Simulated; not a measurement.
# Si2O3: one candidate structure, part 3 of 3

Aim: relax Si2O3 from this start, A-type sesquioxide type (P-3m1, No. 164), and see where it ends.

DFT PBE, scalar-relativistic, plane waves, PAW.

### Step 4. Relaxing cell and atoms

Input file input.yaml:

```yaml
crystal:
  lattice:
    - [3.0111178062, 0.0, 0.0]
    - [-1.5055589031, 2.6077045139, 0.0]
    - [0.0, 0.0, 7.7232871297]
  atoms:
    - { symbol: Si, position: [0.3333333333, 0.6666666667, 0.175417834] }
    - { symbol: Si, position: [0.6666666667, 0.3333333333, 0.824582166] }
    - { symbol: O, position: [0.0, 0.0, 0.0] }
    - { symbol: O, position: [0.3333333333, 0.6666666667, 0.727776605] }
    - { symbol: O, position: [0.6666666667, 0.3333333333, 0.272223395] }
basis:
  ecutwfc: 420
kpoints:
  mp_grid: { grid: [12, 12, 6] }
hamiltonian:
  xc: pbe
scf:
  occupations: { method: gaussian, width: 0.1 }
output:
  forces: true
  stress: true
  eigenvalues: true
relax:
  adjacent_minimum: "off"
  f_tol: 0.01
  max_steps: 80
  cell: { stress_tol: 0.05 }
```

Command:

```bash
$ dft run input.yaml --threads 1 --pin off --max-ram 2560MiB --backend cpu --events-out ev --progress --plain --runs-dir out
```

The program printed:

```text
Warning: RAYON_NUM_THREADS=1 ignored (pool sized by the plan → 1); use --threads N
Engine: dft, x86_64-unknown-linux-gnu
Pseudopotentials: kind: paw
Pseudopotential: Si, paw, valence charge 4, recommended cutoff 420 eV (normal), Si.paw
Pseudopotential: O, paw, valence charge 6, recommended cutoff 420 eV (normal), O.paw
Functional definition: PBE
  parameter kappa = 0.804
  parameter beta = 0.06672455060314922
  exchange = pbe_x(kappa = kappa, mu = beta*pi^2/3)
  correlation = pbe_c(beta = beta)
Crystal: 5 atoms, lattice volume = 60.644 Å³
Basis set: ecut = 420 eV, 1153 PW (Γ), exchange–correlation on 48×48×108 points (8 copies of the dense FFT grid, shifted against one another)
Bands: 18, of which v1, the nominal top of the filled ones, is band 13 counted from 1 (12 counted from 0)
Symmetry: 12 space group operations
Space group: P-3m1 (ITA 164), of the structure as read, at distance tolerance 3.9e-5 Å
k-points: 100 of 864
Non-local potential: Si, projectors of the file, l = 0: 2, l = 1: 2, l = 2: 2
Non-local potential: O, projectors of the file, l = 0: 2, l = 1: 2, l = 2: 1
PAW form: soft (Blöchl's): semilocal exchange-correlation on the pseudo side does not see the compensation charge
PAW one-centre angular grid: Si, 110 points (default); XC on 64 Gauss nodes
PAW one-centre angular grid: O, 110 points (default); XC on 64 Gauss nodes
Initial density: superposition of atomic densities (neutral atoms: chi_scale 0, normalization atom), corrected by the library's trained network
Initial wavefunctions: pseudopotential atomic-orbital guess
Functional: x = pbe(κ = 0.804, μ = 0.2195149727645171), c = pbe(β = 0.06672455060314922)
SCF iter   1: F=—  HF=-2972.521638 eV  |F-HF|=—  |Δ(HF+E_count)|=         —  Δρ=9.77e-3  dr2=1.55e-1  ethr=1.77e-3  ⟨swp⟩=6.8  Hψ=11226  notcnv=0
preconditioner: auto → LDOS  [metal: Δε(μ)=0.008 eV  Ē_g=14.035 eV  σ=0.100 eV  W_gap=0.04  n_scr=4 (ndim 8)  ℏωp=24.3 eV  f_vac=0.138  D(μ)=1.87/eV (n_scr^D=4)  β→1.0]
SCF iter   2: F=—  HF=-2972.496871 eV  |F-HF|=—  |Δ(HF+E_count)|=   2.48e-2  Δρ=5.87e-3  dr2=2.22e-2  ethr=5.98e-4  ⟨swp⟩=2.4  Hψ=3232  notcnv=0  defer=56
SCF iter   3: F=—  HF=-2972.496090 eV  |F-HF|=—  |Δ(HF+E_count)|=   7.80e-4  Δρ=1.43e-3  dr2=4.83e-3  ethr=8.52e-5  ⟨swp⟩=2.0  Hψ=3165  notcnv=0  defer=56
SCF iter   4: F=—  HF=-2972.495410 eV  |F-HF|=—  |Δ(HF+E_count)|=   6.81e-4  Δρ=7.04e-4  dr2=5.26e-4  ethr=1.86e-5  ⟨swp⟩=2.7  Hψ=2669  notcnv=0  defer=56
SCF iter   5: F=—  HF=-2972.495331 eV  |F-HF|=—  |Δ(HF+E_count)|=   7.88e-5  Δρ=1.30e-4  dr2=1.79e-5  ethr=2.02e-6  ⟨swp⟩=2.1  Hψ=2248  notcnv=0  defer=56
SCF iter   6: F=—  HF=-2972.495305 eV  |F-HF|=—  |Δ(HF+E_count)|=   2.58e-5  Δρ=2.13e-5  dr2=1.58e-7  ethr=6.90e-8  ⟨swp⟩=2.4  Hψ=2914  notcnv=0  defer=56
SCF iter   7: F=-2972.495305 eV  HF=-2972.495305 eV  |F-HF|=1.84e-8  |Δ(HF+E_count)|=   8.86e-9  Δρ=7.40e-6  dr2=3.32e-8  ethr=3.85e-10  ⟨swp⟩=9.3  Hψ=9988  notcnv=0
SCF 1 converged in 7 iterations: F = -2972.495305 eV  dr2 = 3.32e-8
relax step   1: F+E_penalty+E_count = -2972.49530523 eV  Δ(F+E_penalty+E_count) = +0.000e0 eV  max|allowed force component| = 3.126e-2 eV/Å  Δτ_max = 0.0000 Å  P = +0.250 GPa  Ω = 60.644 Å³  (7 SCF iters, dr2 threshold 1.00e-7 eV, accepted)
Crystal: 5 atoms, lattice volume = 60.958 Å³
Basis set: ecut = 420 eV, 1165 PW (Γ), exchange–correlation on 48×48×108 points (8 copies of the dense FFT grid, shifted against one another)
Initial density: handed on by an earlier stage of this run
Initial wavefunctions: those handed on with the density
iter 1 solved again at ethr=1.61e-6 eV; its pass at ethr=3.10e-3 eV (dr2=4.18e-4 eV) is discarded
SCF iter   1: F=—  HF=-2972.494469 eV  |F-HF|=—  |Δ(HF+E_count)|=         —  Δρ=1.51e-3  dr2=3.79e-4  ethr=1.61e-6  ⟨swp⟩=3.0  Hψ=11784  notcnv=0
preconditioner: auto → LDOS  [metal: Δε(μ)=0.053 eV  Ē_g=14.012 eV  σ=0.100 eV  W_gap=0.28  n_scr=4 (ndim 8)  ℏωp=24.3 eV  f_vac=0.149  D(μ)=1.68/eV (n_scr^D=4)  β→1.0]
SCF iter   2: F=—  HF=-2972.494499 eV  |F-HF|=—  |Δ(HF+E_count)|=   3.06e-5  Δρ=1.39e-4  dr2=1.53e-5  ethr=1.46e-6  ⟨swp⟩=2.2  Hψ=2451  notcnv=0
SCF iter   3: F=—  HF=-2972.494496 eV  |F-HF|=—  |Δ(HF+E_count)|=   3.37e-6  Δρ=6.25e-5  dr2=6.51e-6  ethr=5.90e-8  ⟨swp⟩=2.0  Hψ=2845  notcnv=0
SCF iter   4: F=-2972.494494 eV  HF=-2972.494495 eV  |F-HF|=1.47e-7  |Δ(HF+E_count)|=   1.29e-6  Δρ=2.41e-5  dr2=3.17e-7  ethr=1.23e-9  ⟨swp⟩=4.9  Hψ=9863  notcnv=0
SCF 2 converged in 4 iterations: F = -2972.494494 eV  dr2 = 3.17e-7
relax step   2: F+E_penalty+E_count = -2972.49449440 eV  Δ(F+E_penalty+E_count) = +8.108e-4 eV  max|allowed force component| = 1.143e-2 eV/Å  Δτ_max = 0.0117 Å  P = +0.098 GPa  Ω = 60.958 Å³  energy of the carried Pulay correction = -1.138e-3 eV  (4 SCF iters, dr2 threshold 3.19e-7 eV, accepted)
Crystal: 5 atoms, lattice volume = 61.128 Å³
iter 1 solved again at ethr=3.46e-7 eV; its pass at ethr=3.10e-3 eV (dr2=8.98e-5 eV) is discarded
SCF iter   1: F=—  HF=-2972.493924 eV  |F-HF|=—  |Δ(HF+E_count)|=         —  Δρ=6.86e-4  dr2=8.21e-5  ethr=3.46e-7  ⟨swp⟩=3.6  Hψ=11582  notcnv=0
preconditioner: auto → LDOS  [metal: Δε(μ)=0.054 eV  Ē_g=14.007 eV  σ=0.100 eV  W_gap=0.28  n_scr=4 (ndim 8)  ℏωp=24.2 eV  f_vac=0.150  D(μ)=1.68/eV (n_scr^D=4)  β→1.0]
SCF iter   2: F=—  HF=-2972.493936 eV  |F-HF|=—  |Δ(HF+E_count)|=   1.14e-5  Δρ=6.06e-5  dr2=2.48e-6  ethr=3.16e-7  ⟨swp⟩=2.4  Hψ=3053  notcnv=0
SCF iter   3: F=—  HF=-2972.493936 eV  |F-HF|=—  |Δ(HF+E_count)|=  5.43e-10  Δρ=2.80e-5  dr2=7.84e-7  ethr=9.55e-9  ⟨swp⟩=2.0  Hψ=2867  notcnv=0
SCF iter   4: F=—  HF=-2972.493935 eV  |F-HF|=—  |Δ(HF+E_count)|=   1.33e-7  Δρ=9.13e-6  dr2=3.93e-8  ethr=3.02e-9  ⟨swp⟩=2.0  Hψ=2796  notcnv=0
SCF iter   5: F=-2972.493935 eV  HF=-2972.493935 eV  |F-HF|=3.15e-10  |Δ(HF+E_count)|=   2.25e-8  Δρ=2.08e-6  dr2=3.01e-9  ethr=1.38e-10  ⟨swp⟩=6.0  Hψ=8733  notcnv=0
SCF 3 converged in 5 iterations: F = -2972.493935 eV  dr2 = 3.01e-9
relax step   3: F+E_penalty+E_count = -2972.49393548 eV  Δ(F+E_penalty+E_count) = +5.589e-4 eV  max|allowed force component| = 4.705e-3 eV/Å  Δτ_max = 0.0050 Å  P = +0.015 GPa  Ω = 61.128 Å³  energy of the carried Pulay correction = -1.754e-3 eV  (5 SCF iters, dr2 threshold 3.58e-8 eV, accepted)
[... from here on, the SCF cycles and remarks between the steps are left out ...]
relax step   4: F+E_penalty+E_count = -2972.49586620 eV  Δ(F+E_penalty+E_count) = -1.931e-3 eV  max|allowed force component| = 4.524e-3 eV/Å  Δτ_max = 0.0000 Å  P = +0.071 GPa  Ω = 61.128 Å³  stress off target by 1.77e-1 GPa  SCF on the basis re-selected at this cell (its energy is not comparable with the rows above)  (6 SCF iters)
relax step   5: F+E_penalty+E_count = -2972.49449605 eV  Δ(F+E_penalty+E_count) = +1.370e-3 eV  max|allowed force component| = 7.011e-3 eV/Å  Δτ_max = 0.0129 Å  P = -0.010 GPa  Ω = 61.541 Å³  energy of the carried Pulay correction = -1.620e-3 eV  (5 SCF iters, dr2 threshold 7.81e-8 eV, accepted)
relax step   6: F+E_penalty+E_count = -2972.49391327 eV  Δ(F+E_penalty+E_count) = +5.828e-4 eV  max|allowed force component| = 3.554e-3 eV/Å  Δτ_max = 0.0051 Å  P = -0.016 GPa  Ω = 61.692 Å³  energy of the carried Pulay correction = -2.226e-3 eV  (7 SCF iters, accepted)
relax step   7: F+E_penalty+E_count = -2972.49630192 eV  Δ(F+E_penalty+E_count) = -2.389e-3 eV  max|allowed force component| = 3.619e-3 eV/Å  Δτ_max = 0.0000 Å  P = +0.018 GPa  Ω = 61.692 Å³  stress off target by 8.72e-2 GPa  SCF on the basis re-selected at this cell (its energy is not comparable with the rows above)  (6 SCF iters)
relax step   8: F+E_penalty+E_count = -2972.49541010 eV  Δ(F+E_penalty+E_count) = +8.918e-4 eV  max|allowed force component| = 1.001e-3 eV/Å  Δτ_max = 0.0087 Å  P = +0.017 GPa  Ω = 61.951 Å³  energy of the carried Pulay correction = -1.011e-3 eV  (5 SCF iters, dr2 threshold 1.90e-8 eV, accepted)
relax step   9: F+E_penalty+E_count = -2972.49459795 eV  Δ(F+E_penalty+E_count) = +8.121e-4 eV  max|allowed force component| = 6.280e-4 eV/Å  Δτ_max = 0.0071 Å  P = +0.009 GPa  Ω = 62.162 Å³  energy of the carried Pulay correction = -1.851e-3 eV  (7 SCF iters, accepted)
relax step  10: F+E_penalty+E_count = -2972.49656832 eV  Δ(F+E_penalty+E_count) = -1.970e-3 eV  max|allowed force component| = 4.067e-4 eV/Å  Δτ_max = 0.0000 Å  P = +0.023 GPa  Ω = 62.162 Å³  stress off target by 6.43e-2 GPa  SCF on the basis re-selected at this cell (its energy is not comparable with the rows above)  (6 SCF iters)
relax step  11: F+E_penalty+E_count = -2972.49546825 eV  Δ(F+E_penalty+E_count) = +1.100e-3 eV  max|allowed force component| = 1.108e-3 eV/Å  Δτ_max = 0.0099 Å  P = -0.017 GPa  Ω = 62.465 Å³  energy of the carried Pulay correction = -1.143e-3 eV  (5 SCF iters, dr2 threshold 1.03e-8 eV, accepted)
iter 1 solved again at ethr=2.89e-7 eV; its pass at ethr=3.10e-3 eV (dr2=7.53e-5 eV) is discarded
SCF iter   1: F=—  HF=-2972.496454 eV  |F-HF|=—  |Δ(HF+E_count)|=         —  Δρ=1.09e-4  dr2=3.53e-7  ethr=2.89e-7  ⟨swp⟩=3.5  Hψ=16340  notcnv=0
preconditioner: auto → LDOS  [metal: Δε(μ)=0.004 eV  Ē_g=13.997 eV  σ=0.100 eV  W_gap=0.02  n_scr=4 (ndim 8)  ℏωp=24.0 eV  f_vac=0.169  D(μ)=1.66/eV (n_scr^D=4)  β→1.0]
SCF iter   2: F=—  HF=-2972.496693 eV  |F-HF|=—  |Δ(HF+E_count)|=   2.38e-4  Δρ=1.54e-5  dr2=1.03e-7  ethr=1.36e-9  ⟨swp⟩=3.0  Hψ=3580  notcnv=0
SCF iter   3: F=—  HF=-2972.496693 eV  |F-HF|=—  |Δ(HF+E_count)|=   7.34e-8  Δρ=3.59e-6  dr2=2.48e-9  ethr=3.95e-10  ⟨swp⟩=2.4  Hψ=3037  notcnv=0
SCF iter   4: F=—  HF=-2972.496693 eV  |F-HF|=—  |Δ(HF+E_count)|=   5.35e-8  Δρ=7.83e-7  dr2=4.89e-10  ethr=9.55e-12  ⟨swp⟩=2.5  Hψ=3364  notcnv=0
SCF iter   5: F=—  HF=-2972.496693 eV  |F-HF|=—  |Δ(HF+E_count)|=  5.46e-11  Δρ=3.80e-7  dr2=6.87e-11  ethr=1.88e-12  ⟨swp⟩=2.6  Hψ=2832  notcnv=0
SCF iter   6: F=-2972.496693 eV  HF=-2972.496693 eV  |F-HF|=1.36e-12  |Δ(HF+E_count)|=  1.78e-10  Δρ=7.33e-8  dr2=4.54e-12  ethr=1.00e-12  ⟨swp⟩=5.8  Hψ=8127  notcnv=0
SCF 12 converged in 6 iterations: F = -2972.496693 eV  dr2 = 4.54e-12
relax step  12: F+E_penalty+E_count = -2972.49669266 eV  Δ(F+E_penalty+E_count) = -1.224e-3 eV  max|allowed force component| = 9.114e-4 eV/Å  Δτ_max = 0.0000 Å  P = +0.017 GPa  Ω = 62.465 Å³  stress off target by 4.92e-2 GPa  SCF on the basis re-selected at this cell (its energy is not comparable with the rows above)  (6 SCF iters)
basis re-selected at this cell: Δ(F+E_penalty+E_count) = -1.224e-3 eV, ΔP = +0.034 GPa vs the last step (what re-selecting the basis moved, of the pressure what is left beyond the Pulay correction that the steps carried, after the strain that the cell walked since its last selection, with what the two solves' SCF thresholds leave and, on support functions, any second-order correction that the steps lacked; it is no measure of the basis error at this ecutwfc). This SCF's stress stands 4.92e-2 GPa from its target on what of the cell is left free (relax.cell.stress_tol is 5.00e-2 GPa) and its largest allowed force component is 9.11e-4 eV/Å (relax.f_tol is 1.00e-2 eV/Å): within both
SCF converged after 6 iterations
Free energy (F): -2972.496693 eV
Harris-Foulkes:  -2972.496693 eV  (|F-HF|=1.36e-12)
Internal energy: -2972.488386 eV  (E = F + TS)
E sigma→0 (E₀):  -2972.492539 eV
Entropy (-TS):   -0.008307 eV (-1.661 meV/atom)
Fermi energy:    8.343320 eV
--- Per-component energies (eV) ---
  E_band       = -57.827118
  E_kinetic    = 609.133342
  E_local      = -1752.437554  (includes V_loc(G=0)·N_el)
  E_nonlocal   = 192.996327
  E_hartree    = 689.849335
  E_xc         = -333.314189
  E_vxc        = -378.104378  (∫ρ·V_xc dr)
  E_paw        = -1496.720445  (= ΣΔE_a)
  E_vpaw       = -109.120712  (= ΣTr[D̂ρ^β])
  E_aug_tail   = 0.007112  (compensation charges beyond the density's cutoff)
  E_ewald      = -882.002313
  E_smearing   = -0.008307  (= −TS)
  E_closure    = 0.000000  (closes the sum)
  Σ components = -2972.496693   (vs F -2972.496693, Δ=0.00e0)
--- Forces (eV/Å), atoms counted from 1 ---
  atom   1  Si    -0.00000000     0.00000000    -0.00091143
  atom   2  Si     0.00000000    -0.00000000     0.00091143
  atom   3  O     -0.00000000     0.00000000     0.00000000
  atom   4  O     -0.00000000     0.00000000    -0.00089720
  atom   5  O      0.00000000    -0.00000000     0.00089720
  max |Σ_I F_I| component: 2.78e-17 eV/Å
--- Stress (GPa, compression-positive) ---
        0.000732       0.000000       0.000000
        0.000000       0.000732       0.000000
        0.000000       0.000000       0.049244
  P = ⅓ Tr σ = 0.0169 GPa (0.169 kbar)
--- Band table (eV; the first three rows and the last of 100) ---
  k-point 0: bands = ["-15.1250", "-14.4503", "-12.8041", "-1.9008", "0.6115", "1.5314", "1.5314", "1.5674", "1.5674", "2.8544", "2.8544", "3.3013", "5.4854", "7.7259", "8.8170", "13.0826", "13.0826", "13.1372"]
  k-point 1: bands = ["-15.1235", "-14.4532", "-12.8023", "-1.9134", "0.6533", "1.5307", "1.5307", "1.5683", "1.5683", "2.8544", "2.8544", "3.2248", "5.5682", "7.6783", "8.8258", "12.9558", "13.0810", "13.0810"]
  k-point 2: bands = ["-15.1204", "-14.4589", "-12.7989", "-1.9379", "0.7407", "1.5292", "1.5292", "1.5701", "1.5701", "2.8544", "2.8544", "3.0771", "5.7321", "7.5773", "8.8422", "12.8030", "13.0779", "13.0779"]
  k-point 99: bands = ["-13.2803", "-13.2803", "-12.5759", "-2.9129", "-2.9129", "-2.0144", "-0.8809", "-0.1244", "-0.1244", "2.3144", "2.5857", "2.5857", "9.2531", "9.2531", "12.2093", "13.2347", "13.2347", "14.0344"]
--- Relaxed structure (8 steps of the walk, 8 accepted, 4 SCFs on fresh bases) ---
  F+E_penalty+E_count = -2972.49669266 eV   max|allowed force component| = 9.114e-4 eV/Å   (the final SCF, on the basis selected at the relaxed cell)
  cell:  # Å, volume = 62.4649 Å³
    - [3.0136317909955266, -3.837768834480163e-33, 1.1611710832529726e-32]
    - [-1.5068158954977633, 2.609881688654522, -5.489294914444235e-32]
    - [2.5239958622843016e-33, -1.4336296497774837e-31, 7.941917792283236]
  atoms:
    - { symbol: Si, position: [0.3333333333333333, 0.6666666666666666, 0.17031658889164328] }
    - { symbol: Si, position: [0.6666666666666666, 0.3333333333333333, 0.8296834111083565] }
    - { symbol: O, position: [1.3401118033421584e-34, 5.9084299899789e-35, -4.492189522012992e-20] }
    - { symbol: O, position: [0.3333333333333333, 0.6666666666666666, 0.7356019210517871] }
    - { symbol: O, position: [0.6666666666666666, 0.3333333333333333, 0.26439807894821277] }
```

Wall time 43 s (1 thread of Intel Xeon 6975P-C (Granite Rapids), shared host); peak memory 0.42 GiB.

Step by step:

```
step  E - E(step 1) (eV/cell)  largest force component (eV/Å)  pressure (GPa)  volume (Å³)
   1                   0.0000                          0.0313            0.25        60.64
   2                   0.0008                          0.0114            0.10        60.96
   3                   0.0014                          0.0047            0.02        61.13
   4                  -0.0006                          0.0045            0.07        61.13
   5                   0.0008                          0.0070           -0.01        61.54
   6                   0.0014                          0.0036           -0.02        61.69
   7                  -0.0010                          0.0036            0.02        61.69
   8                  -0.0001                          0.0010            0.02        61.95
   9                   0.0007                          0.0006            0.01        62.16
  10                  -0.0013                          0.0004            0.02        62.16
  11                  -0.0002                          0.0011           -0.02        62.46
  12                  -0.0014                          0.0009            0.02        62.46
```

Step 1 is the start. Steps 4, 7, 10, 12 each repeat the geometry before them on a plane-wave basis chosen anew, so the energy can jump there without any move. The walk judges its steps with a correction for the finite basis (Pulay term) that this column leaves out, so accepted steps can climb here and lower ones be refused.

|  | before | after | change |
| --- | --- | --- | --- |
| a (Å) | 3.011 | 3.014 | +0.1 % |
| b (Å) | 3.011 | 3.014 | +0.1 % |
| c (Å) | 7.723 | 7.942 | +2.8 % |
| volume (Å³/atom) | 12.13 | 12.49 | +3.0 % |
| shortest distance (Å) | 1.892 | 1.894 | +0.1 % |
| space group (0.01 Å) | P-3m1 | P-3m1 | same |

Forces and stress were held to the start's 12 operations: a distortion of lower symmetry was not tested.

### Step 5. Changing settings: mixing.algorithm msr1, mixing.beta 0.9, mixing.ndim 4

Edit input.yaml of step 4 so:

```diff
@@ -19,6 +19,7 @@
   occupations: { method: gaussian, width: 0.1 }
+  mixing: { algorithm: msr1, beta: 0.9, ndim: 4 }
 output:
   forces: true
+  eigenvalues: true
   stress: true
-  eigenvalues: true
 relax:
```

Command:

```bash
$ dft run input.yaml --threads 1 --pin off --max-ram 2560MiB --backend cpu --events-out ev --progress --plain --runs-dir out
```

The program printed, cut to the lines that bear on the results:

```text
Warning: RAYON_NUM_THREADS=1 ignored (pool sized by the plan → 1); use --threads N
[...]
[... 4 set-up lines as earlier in the session ...]
[...]
Crystal: 5 atoms, lattice volume = 60.644 Å³
[...]
    - [-3.4326343727066515e-32, -2.842009481573288e-31, 7.9411454240250805]
  atoms:
    - { symbol: Si, position: [0.3333333333333333, 0.6666666666666666, 0.17033352460567305] }
    - { symbol: Si, position: [0.6666666666666665, 0.3333333333333333, 0.8296664753943271] }
    - { symbol: O, position: [-4.102984582589686e-34, -7.6809589869724515e-34, -2.078055099299459e-36] }
    - { symbol: O, position: [0.3333333333333333, 0.6666666666666666, 0.7355761329370573] }
    - { symbol: O, position: [0.6666666666666665, 0.3333333333333333, 0.26442386706294285] }
```

Wall time 42 s (1 thread of Intel Xeon 6975P-C (Granite Rapids), shared host); peak memory 0.42 GiB.

| run | ending | energy change | pressure (GPa) | gap (eV) | force (eV/Å) | cycles | time |
| --- | --- | --- | --- | --- | --- | --- | --- |
| step 4 | converged | 0 | 0.0 | 0.00 | 0.00 | - | 43 s |
| variant | converged | 0.0 meV/atom | 0.0 | 0.00 | 0.00 | - | 42 s |

With the changed mixing the energy agrees within 0.5 meV/atom.

### Step 6. Results

The summary covers parts 1 to 3. Changes of volume or cell count from the first structure of part 1.

Formation energies count from the elements, computed with the same settings in runs not shown here.

| quantity | value |
| --- | --- |
| cell | a = 3.014 Å, b = 3.014 Å, c = 7.942 Å, α = 90.00°, β = 90.00°, γ = 120.00° |
| space group | P-3m1 (No. 164) |
| volume | 12.49 Å³/atom |
| gap on the mesh | none (metal) |
| formation energy from the elements | -1.194 eV/atom |

The space group stayed P-3m1, and from the first guess the volume went from 10.25 to 12.49 Å³/atom. With -1.19 eV/atom it lies under the elements, which doesn't yet make it stable against other compounds of them. Spin polarisation is off in the runs that give these values; a magnetic solution could lie lower. Layers here are held mostly by dispersion, which this level lacks, so their spacing and the stiffness across them are unreliable there.
